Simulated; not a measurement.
# Be3Br: structure types compared, part 3 of 4

2 trial structures of Be3Br are relaxed, then compared.

DFT PBE, scalar-relativistic, plane waves, PAW. Earlier steps stand in the parts before.

### 4 Relaxing cell and atoms (candidate A)

The input, input.yaml:

```yaml
crystal:
  lattice:
    - [3.8136391028, 0.0, 0.0]
    - [-1.9068195514, 3.3027083439, 0.0]
    - [0.0, 0.0, 9.2800244615]
  atoms:
    - { symbol: Be, position: [0.33945274, 0.0, 0.25] }
    - { symbol: Be, position: [0.33945274, 0.33945274, 0.75] }
    - { symbol: Be, position: [0.0, 0.33945274, 0.25] }
    - { symbol: Be, position: [0.66054726, 0.0, 0.75] }
    - { symbol: Be, position: [0.66054726, 0.66054726, 0.25] }
    - { symbol: Be, position: [0.0, 0.66054726, 0.75] }
    - { symbol: Br, position: [0.0, 0.0, 0.0] }
    - { symbol: Br, position: [0.0, 0.0, 0.5] }
basis:
  ecutwfc: 420
kpoints:
  mp_grid: { grid: [12, 12, 4] }
hamiltonian:
  xc: pbe
scf:
  occupations: { method: gaussian, width: 0.1 }
output:
  forces: true
  stress: true
  eigenvalues: true
relax:
  adjacent_minimum: "off"
  f_tol: 0.01
  max_steps: 80
  cell: { stress_tol: 0.05 }
```

On the command line:

```bash
$ dft run input.yaml --threads 1 --pin off --max-ram 2560MiB --backend cpu --events-out ev --progress --plain --runs-dir out
```

Standard output:

```text
Warning: RAYON_NUM_THREADS=1 ignored (pool sized by the plan → 1); use --threads N
Engine: dft, aarch64-unknown-linux-gnu
Pseudopotentials: kind: paw
Pseudopotential: Be, paw, valence charge 2, recommended cutoff 420 eV (normal), Be.paw
Pseudopotential: Br, paw, valence charge 7, recommended cutoff 420 eV (normal), Br.paw
Functional definition: PBE
  parameter kappa = 0.804
  parameter beta = 0.06672455060314922
  exchange = pbe_x(kappa = kappa, mu = beta*pi^2/3)
  correlation = pbe_c(beta = beta)
Crystal: 8 atoms, lattice volume = 116.885 Å³
Basis set: ecut = 420 eV, 2287 PW (Γ), exchange–correlation on 54×54×128 points (8 copies of the dense FFT grid, shifted against one another)
Bands: 21, of which v1, the nominal top of the filled ones, is band 13 counted from 1 (12 counted from 0)
Symmetry: 24 space group operations
Space group: P63/mcm (ITA 193), of the structure as read, at distance tolerance 4.9e-5 Å
k-points: 57 of 576
Non-local potential: Be, projectors of the file, l = 0: 2, l = 1: 2, l = 2: 1
Non-local potential: Br, projectors of the file, l = 0: 2, l = 1: 2, l = 2: 2
PAW form: soft (Blöchl's): semilocal exchange-correlation on the pseudo side does not see the compensation charge
PAW one-centre angular grid: Be, 110 points (default); XC on 64 Gauss nodes
PAW one-centre angular grid: Br, 110 points (default); XC on 64 Gauss nodes
Initial density: superposition of atomic densities (neutral atoms: chi_scale 0, normalization atom), corrected by the library's trained network
Initial wavefunctions: pseudopotential atomic-orbital guess
Functional: x = pbe(κ = 0.804, μ = 0.2195149727645171), c = pbe(β = 0.06672455060314922)
SCF iter   1: F=—  HF=-6121.026851 eV  |F-HF|=—  |Δ(HF+E_count)|=         —  Δρ=4.46e-3  dr2=5.41e-2  ethr=1.77e-3  ⟨swp⟩=9.0  Hψ=7794  notcnv=0  defer=21
preconditioner: auto → Kerker (q_TF=auto, 2.124 Å⁻¹)  [metal: Δε(μ)=0.067 eV  Ē_g=9.508 eV  σ=0.100 eV  W_gap=0.36  n_scr=24 (ndim 8)  ℏωp=17.5 eV  f_vac=0.000  D(μ)=2.57/eV (n_scr^D=10)]
SCF iter   2: F=—  HF=-6121.017449 eV  |F-HF|=—  |Δ(HF+E_count)|=   9.40e-3  Δρ=2.71e-3  dr2=2.23e-2  ethr=2.08e-4  ⟨swp⟩=1.4  Hψ=1731  notcnv=0  defer=34
SCF iter   3: F=—  HF=-6121.010699 eV  |F-HF|=—  |Δ(HF+E_count)|=   6.75e-3  Δρ=6.13e-4  dr2=1.21e-3  ethr=8.59e-5  ⟨swp⟩=2.4  Hψ=1713  notcnv=0  defer=34
SCF iter   4: F=—  HF=-6121.010492 eV  |F-HF|=—  |Δ(HF+E_count)|=   2.07e-4  Δρ=2.08e-4  dr2=8.54e-5  ethr=4.66e-6  ⟨swp⟩=2.6  Hψ=1897  notcnv=0  defer=34
SCF iter   5: F=—  HF=-6121.010646 eV  |F-HF|=—  |Δ(HF+E_count)|=   1.54e-4  Δρ=4.71e-5  dr2=3.50e-6  ethr=3.28e-7  ⟨swp⟩=2.4  Hψ=1847  notcnv=0  defer=34
SCF iter   6: F=-6121.010647 eV  HF=-6121.010647 eV  |F-HF|=1.13e-7  |Δ(HF+E_count)|=   1.05e-6  Δρ=8.66e-6  dr2=8.55e-8  ethr=3.85e-10  ⟨swp⟩=10.7  Hψ=7938  notcnv=0
SCF 1 converged in 6 iterations: F = -6121.010647 eV  dr2 = 8.55e-8
relax step   1: F+E_penalty+E_count = -6121.01064707 eV  Δ(F+E_penalty+E_count) = +0.000e0 eV  max|allowed force component| = 1.058e-1 eV/Å  Δτ_max = 0.0000 Å  P = -0.058 GPa  Ω = 116.885 Å³  (6 SCF iters, dr2 threshold 1.00e-7 eV, accepted)
Crystal: 8 atoms, lattice volume = 116.952 Å³
Initial density: handed on by an earlier stage of this run
Initial wavefunctions: those handed on with the density
iter 1 solved again at ethr=6.64e-6 eV; its pass at ethr=3.10e-3 eV (dr2=1.73e-3 eV) is discarded
SCF iter   1: F=—  HF=-6121.014333 eV  |F-HF|=—  |Δ(HF+E_count)|=         —  Δρ=9.41e-4  dr2=1.85e-3  ethr=6.64e-6  ⟨swp⟩=2.4  Hψ=6723  notcnv=0
preconditioner: auto → Kerker (q_TF=auto, 2.124 Å⁻¹)  [metal: Δε(μ)=0.010 eV  Ē_g=9.454 eV  σ=0.100 eV  W_gap=0.05  n_scr=24 (ndim 8)  ℏωp=17.5 eV  f_vac=0.000  D(μ)=2.76/eV (n_scr^D=24)]
SCF iter   2: F=—  HF=-6121.013909 eV  |F-HF|=—  |Δ(HF+E_count)|=   4.24e-4  Δρ=5.33e-4  dr2=6.02e-4  ethr=6.64e-6  ⟨swp⟩=1.0  Hψ=1197  notcnv=0
SCF iter   3: F=—  HF=-6121.013845 eV  |F-HF|=—  |Δ(HF+E_count)|=   6.43e-5  Δρ=4.15e-5  dr2=3.77e-6  ethr=2.32e-6  ⟨swp⟩=2.1  Hψ=1652  notcnv=0
SCF iter   4: F=—  HF=-6121.013845 eV  |F-HF|=—  |Δ(HF+E_count)|=   1.12e-7  Δρ=1.81e-5  dr2=8.15e-7  ethr=2.69e-9  ⟨swp⟩=7.9  Hψ=6627  notcnv=0
SCF iter   5: F=-6121.013845 eV  HF=-6121.013845 eV  |F-HF|=3.50e-9  |Δ(HF+E_count)|=   1.16e-7  Δρ=3.68e-6  dr2=2.59e-8  ethr=2.69e-9  ⟨swp⟩=5.2  Hψ=4059  notcnv=0
SCF 2 converged in 5 iterations: F = -6121.013845 eV  dr2 = 2.59e-8
relax step   2: F+E_penalty+E_count = -6121.01384482 eV  Δ(F+E_penalty+E_count) = -3.198e-3 eV  max|allowed force component| = 3.880e-2 eV/Å  Δτ_max = 0.0068 Å  P = -0.036 GPa  Ω = 116.952 Å³  energy of the carried Pulay correction = -9.390e-6 eV  (5 SCF iters, dr2 threshold 6.99e-7 eV, accepted)
Crystal: 8 atoms, lattice volume = 116.919 Å³
iter 1 solved again at ethr=1.88e-6 eV; its pass at ethr=3.10e-3 eV (dr2=4.89e-4 eV) is discarded
SCF iter   1: F=—  HF=-6121.014358 eV  |F-HF|=—  |Δ(HF+E_count)|=         —  Δρ=5.20e-4  dr2=5.28e-4  ethr=1.88e-6  ⟨swp⟩=2.3  Hψ=6403  notcnv=0
preconditioner: auto → Kerker (q_TF=auto, 2.124 Å⁻¹)  [metal: Δε(μ)=0.007 eV  Ē_g=9.452 eV  σ=0.100 eV  W_gap=0.04  n_scr=24 (ndim 8)  ℏωp=17.5 eV  f_vac=0.000  D(μ)=2.83/eV (n_scr^D=24)]
SCF iter   2: F=—  HF=-6121.014234 eV  |F-HF|=—  |Δ(HF+E_count)|=   1.24e-4  Δρ=2.98e-4  dr2=1.75e-4  ethr=1.88e-6  ⟨swp⟩=1.0  Hψ=1197  notcnv=0
SCF iter   3: F=—  HF=-6121.014174 eV  |F-HF|=—  |Δ(HF+E_count)|=   6.06e-5  Δρ=1.60e-5  dr2=2.33e-7  ethr=6.75e-7  ⟨swp⟩=2.1  Hψ=1710  notcnv=0
SCF iter   4: F=—  HF=-6121.014328 eV  |F-HF|=—  |Δ(HF+E_count)|=   1.55e-4  Δρ=5.55e-6  dr2=3.82e-8  ethr=3.62e-10  ⟨swp⟩=8.0  Hψ=6609  notcnv=0
SCF iter   5: F=-6121.014328 eV  HF=-6121.014328 eV  |F-HF|=8.86e-10  |Δ(HF+E_count)|=   2.12e-8  Δρ=9.35e-7  dr2=1.15e-9  ethr=1.47e-10  ⟨swp⟩=2.4  Hψ=3971  notcnv=0
SCF 3 converged in 5 iterations: F = -6121.014328 eV  dr2 = 1.15e-9
relax step   3: F+E_penalty+E_count = -6121.01432838 eV  Δ(F+E_penalty+E_count) = -4.836e-4 eV  max|allowed force component| = 2.955e-4 eV/Å  Δτ_max = 0.0038 Å  P = +0.008 GPa  Ω = 116.919 Å³  energy of the carried Pulay correction = -4.799e-6 eV  (5 SCF iters, dr2 threshold 9.41e-8 eV, accepted)
Initial wavefunctions: pseudopotential atomic-orbital guess (no wavefunctions were taken with the density)
iter 1 solved again at ethr=1.90e-7 eV; its pass at ethr=3.10e-3 eV (dr2=4.93e-5 eV) is discarded
SCF iter   1: F=—  HF=-6121.014173 eV  |F-HF|=—  |Δ(HF+E_count)|=         —  Δρ=3.24e-6  dr2=4.62e-9  ethr=1.90e-7  ⟨swp⟩=4.0  Hψ=11451  notcnv=0
eigensolver tolerance schedule: the retry pair's looser diagonalisation over-reported the residual by 10661.46 of it (diagonalisation noise at 1.87 of the residual, at the tolerance the schedule requests for it); recorded, not acted on — ethr = c·dr2/N_el stays at c = 1.0e-1
preconditioner: auto → Kerker (q_TF=auto, 2.124 Å⁻¹)  [metal: Δε(μ)=0.004 eV  Ē_g=9.451 eV  σ=0.100 eV  W_gap=0.02  n_scr=24 (ndim 8)  ℏωp=17.5 eV  f_vac=0.000  D(μ)=2.79/eV (n_scr^D=24)]
SCF iter   2: F=—  HF=-6121.014328 eV  |F-HF|=—  |Δ(HF+E_count)|=   1.55e-4  Δρ=1.69e-6  dr2=1.20e-9  ethr=1.78e-11  ⟨swp⟩=3.8  Hψ=2960  notcnv=0
SCF iter   3: F=—  HF=-6121.014328 eV  |F-HF|=—  |Δ(HF+E_count)|=   2.34e-9  Δρ=9.51e-7  dr2=4.81e-10  ethr=4.63e-12  ⟨swp⟩=1.9  Hψ=1754  notcnv=0
SCF iter   4: F=-6121.014328 eV  HF=-6121.014328 eV  |F-HF|=5.46e-12  |Δ(HF+E_count)|=   1.13e-9  Δρ=1.35e-7  dr2=2.46e-11  ethr=1.00e-12  ⟨swp⟩=5.3  Hψ=6001  notcnv=0
SCF 4 converged in 4 iterations: F = -6121.014328 eV  dr2 = 2.46e-11
relax step   4: F+E_penalty+E_count = -6121.01432816 eV  Δ(F+E_penalty+E_count) = +2.178e-7 eV  max|allowed force component| = 2.919e-4 eV/Å  Δτ_max = 0.0000 Å  P = +0.008 GPa  Ω = 116.919 Å³  stress off target by 1.37e-2 GPa  SCF on the basis re-selected at this cell (its energy is not comparable with the rows above)  (4 SCF iters)
basis re-selected at this cell: Δ(F+E_penalty+E_count) = +2.178e-7 eV, ΔP = -0.000 GPa vs the last step (what re-selecting the basis moved, of the pressure what is left beyond the Pulay correction that the steps carried, after the strain that the cell walked since its last selection, with what the two solves' SCF thresholds leave and, on support functions, any second-order correction that the steps lacked; it is no measure of the basis error at this ecutwfc). This SCF's stress stands 1.37e-2 GPa from its target on what of the cell is left free (relax.cell.stress_tol is 5.00e-2 GPa) and its largest allowed force component is 2.92e-4 eV/Å (relax.f_tol is 1.00e-2 eV/Å): within both
SCF converged after 4 iterations
Free energy (F): -6121.014328 eV
Harris-Foulkes:  -6121.014328 eV  (|F-HF|=5.46e-12)
Internal energy: -6121.000358 eV  (E = F + TS)
E sigma→0 (E₀):  -6121.007343 eV
Entropy (-TS):   -0.013970 eV (-1.746 meV/atom)
Fermi energy:    5.260686 eV
--- Per-component energies (eV) ---
  E_band       = -10.019113
  E_kinetic    = 376.955869
  E_local      = -406.903965  (includes V_loc(G=0)·N_el)
  E_nonlocal   = 170.567542
  E_hartree    = 102.239119
  E_xc         = -640.194229
  E_vxc        = -322.530670  (∫ρ·V_xc dr)
  E_paw        = -4851.445025  (= ΣΔE_a)
  E_vpaw       = -32.586145  (= ΣTr[D̂ρ^β])
  E_aug_tail   = -0.000003  (compensation charges beyond the density's cutoff)
  E_ewald      = -872.219666
  E_smearing   = -0.013970  (= −TS)
  E_closure    = -0.000000  (closes the sum)
  Σ components = -6121.014328   (vs F -6121.014328, Δ=0.00e0)
--- Forces (eV/Å), atoms counted from 1 ---
  atom   1  Be     0.00029189    -0.00000000     0.00000000
  atom   2  Be     0.00014595     0.00025279     0.00000000
  atom   3  Be    -0.00014595     0.00025279     0.00000000
  atom   4  Be    -0.00029189     0.00000000     0.00000000
  atom   5  Be    -0.00014595    -0.00025279     0.00000000
  atom   6  Be     0.00014595    -0.00025279     0.00000000
  atom   7  Br    -0.00000000     0.00000000     0.00000000
  atom   8  Br    -0.00000000     0.00000000     0.00000000
  max |Σ_I F_I| component: 6.60e-17 eV/Å
--- Stress (GPa, compression-positive) ---
        0.005547       0.000000       0.000000
        0.000000       0.005547       0.000000
        0.000000       0.000000       0.013668
  P = ⅓ Tr σ = 0.0083 GPa (0.083 kbar)
--- Band table (eV; the first three rows and the last of 57) ---
  k-point 0: bands = ["-10.9768", "-10.8781", "-3.2321", "-0.7754", "-0.7677", "2.5008", "2.5008", "2.6634", "2.6634", "3.7228", "5.2623", "6.3716", "6.8126", "6.8126", "7.1216", "7.2220", "7.5206", "7.5206", "8.2788", "9.2560", "11.3766"]
  k-point 1: bands = ["-10.9628", "-10.8930", "-3.0624", "-1.7872", "0.4173", "2.5230", "2.5230", "2.6378", "2.6378", "2.9583", "5.9119", "6.4645", "6.9089", "6.9089", "7.1358", "7.2068", "7.4077", "7.4077", "7.9880", "8.7153", "11.9130"]
  k-point 2: bands = ["-10.9284", "-10.9284", "-2.5680", "-2.5680", "1.7013", "1.7013", "2.5787", "2.5787", "2.5787", "2.5787", "6.5471", "6.5471", "7.1503", "7.1503", "7.1503", "7.1503", "7.1709", "7.1709", "7.9215", "7.9215", "12.1155"]
  k-point 56: bands = ["-10.4844", "-10.4844", "-0.9350", "-0.9350", "0.0560", "0.0560", "0.0560", "0.0560", "2.5772", "2.5772", "2.5772", "2.5772", "4.0666", "4.0666", "8.7659", "8.7659", "8.7659", "8.7659", "12.0485", "12.0485", "13.1454"]
--- Relaxed structure (3 steps of the walk, 3 accepted, 1 SCFs on fresh bases) ---
  F+E_penalty+E_count = -6121.01432816 eV   max|allowed force component| = 2.919e-4 eV/Å   (the final SCF, on the basis selected at the relaxed cell)
  cell:  # Å, volume = 116.9192 Å³
    - [3.8078722774572085, 0.0, 0.0]
    - [-1.9039361387286042, 3.297714126644449, 0.0]
    - [0.0, 0.0, 9.310878057770035]
  atoms:
    - { symbol: Be, position: [0.33667225398576256, -1.8055218105142522e-19, 0.25] }
    - { symbol: Be, position: [0.3366722539857626, 0.3366722539857626, 0.75] }
    - { symbol: Be, position: [2.7755575615628914e-17, 0.3366722539857626, 0.25] }
    - { symbol: Be, position: [0.6633277460142373, -1.8055218105142522e-19, 0.75] }
    - { symbol: Be, position: [0.6633277460142374, 0.6633277460142375, 0.25] }
    - { symbol: Be, position: [1.1102230246251565e-16, 0.6633277460142375, 0.75] }
    - { symbol: Br, position: [-4.052429832141481e-20, -1.8055218105142522e-19, 1.2970937956422781e-36] }
    - { symbol: Br, position: [-4.0524298321414835e-20, -1.8055218105142522e-19, 0.5] }
```

It took 46 s on 1 thread of Arm Neoverse V1, shared host; peak memory 0.42 GiB.

Step by step:

```
step  E - E(step 1) (eV/cell)  largest force component (eV/Å)  pressure (GPa)  volume (Å³)
   1                   0.0000                          0.1058           -0.06       116.89
   2                  -0.0032                          0.0388           -0.04       116.95
   3                  -0.0037                          0.0003            0.01       116.92
   4                  -0.0037                          0.0003            0.01       116.92
```

Step 1 is the start. Step 4 repeats the geometry before it on a plane-wave basis chosen anew for that cell, so its energy need not be comparable with the rows above.

|  | before | after | change |
| --- | --- | --- | --- |
| a (Å) | 3.814 | 3.808 | -0.2 % |
| b (Å) | 3.814 | 3.808 | -0.2 % |
| c (Å) | 9.280 | 9.311 | +0.3 % |
| volume (Å³/atom) | 14.61 | 14.61 | 0.0 % |
| shortest distance (Å) | 2.182 | 2.188 | +0.3 % |
| space group (0.01 Å) | P6_3/mcm | P6_3/mcm | same |

The run keeps the 24 symmetry operations of the start, so it could not have lowered the symmetry.

### 5 Candidate B: TiAl3 (D0_22) type (I4/mmm, No. 139)

The structure is tetragonal, space group I4/mmm (No. 139). The conventional cell has a = 3.612 Å, b = 3.612 Å, c = 8.068 Å, α = 90.00°, β = 90.00°, γ = 90.00°. Be (site symmetry 4/mmm) has 4 Br at 2.55 Å and 8 Be at 2.71 Å as nearest neighbours. Around Be (site symmetry -4m2) lie 8 Be at 2.55 to 2.71 Å and 4 Br at 2.71 Å. Around Br (site symmetry 4/mmm) lie 12 Be at 2.55 to 2.71 Å.

```
CELL_PARAMETERS angstrom
-1.80589 1.80589 4.03394
1.80589 -1.80589 4.03394
1.80589 1.80589 -4.03394
ATOMIC_POSITIONS crystal
Be 0.50000 0.50000 0.00000
Be 0.25000 0.75000 0.50000
Be 0.75000 0.25000 0.50000
Br 0.00000 0.00000 0.00000
```

### 6 Quick check of gap, pressure and forces (candidate B)

The input, input.yaml:

```yaml
crystal:
  lattice:
    - [-1.805892916, 1.805892916, 4.0339426176]
    - [1.805892916, -1.805892916, 4.0339426176]
    - [1.805892916, 1.805892916, -4.0339426176]
  atoms:
    - { symbol: Be, position: [0.5, 0.5, 0.0] }
    - { symbol: Be, position: [0.25, 0.75, 0.5] }
    - { symbol: Be, position: [0.75, 0.25, 0.5] }
    - { symbol: Br, position: [0.0, 0.0, 0.0] }
basis:
  ecutwfc: 420
kpoints:
  mp_grid: { grid: [8, 8, 8] }
hamiltonian:
  xc: pbe
scf:
  occupations: { method: gaussian, width: 0.1 }
  lower_state_search: "off"
output:
  forces: true
  stress: true
  eigenvalues: true
```

On the command line:

```bash
$ dft run input.yaml --threads 1 --pin off --max-ram 2560MiB --backend cpu --events-out ev --progress --plain --runs-dir out
```

Standard output, cut to the lines that bear on the results:

```text
Warning: RAYON_NUM_THREADS=1 ignored (pool sized by the plan → 1); use --threads N
[...]
[... 4 set-up lines as earlier in the session ...]
[...]
Crystal: 4 atoms, lattice volume = 52.623 Å³
[...]
  atom   3  Be    -0.00000000    -0.00000000     0.00000000
  atom   4  Br    -0.00000000     0.00000000     0.00000000
[...]
--- Stress (GPa, compression-positive) ---
       -0.356109       0.000000       0.000000
        0.000000      -0.356109       0.000000
        0.000000       0.000000       4.090606
  P = ⅓ Tr σ = 1.1261 GPa (11.261 kbar)
--- Band table (eV; the first three rows and the last of 59) ---
  k-point 0: bands = ["-10.5501", "0.9411", "2.3548", "2.3548", "2.3664", "8.1531", "8.1531", "8.5031", "8.5201", "9.0962", "12.7212"]
[...]
```

Wall time 3 s (1 thread of Arm Neoverse V1, shared host); peak memory 0.32 GiB.

The probe gives pressure 1.1 GPa, largest force 0.00 eV/Å, gap on this mesh none (metal). The gap decides the next run's mesh: 18×18×18 points.

[end of part 3 of 4]
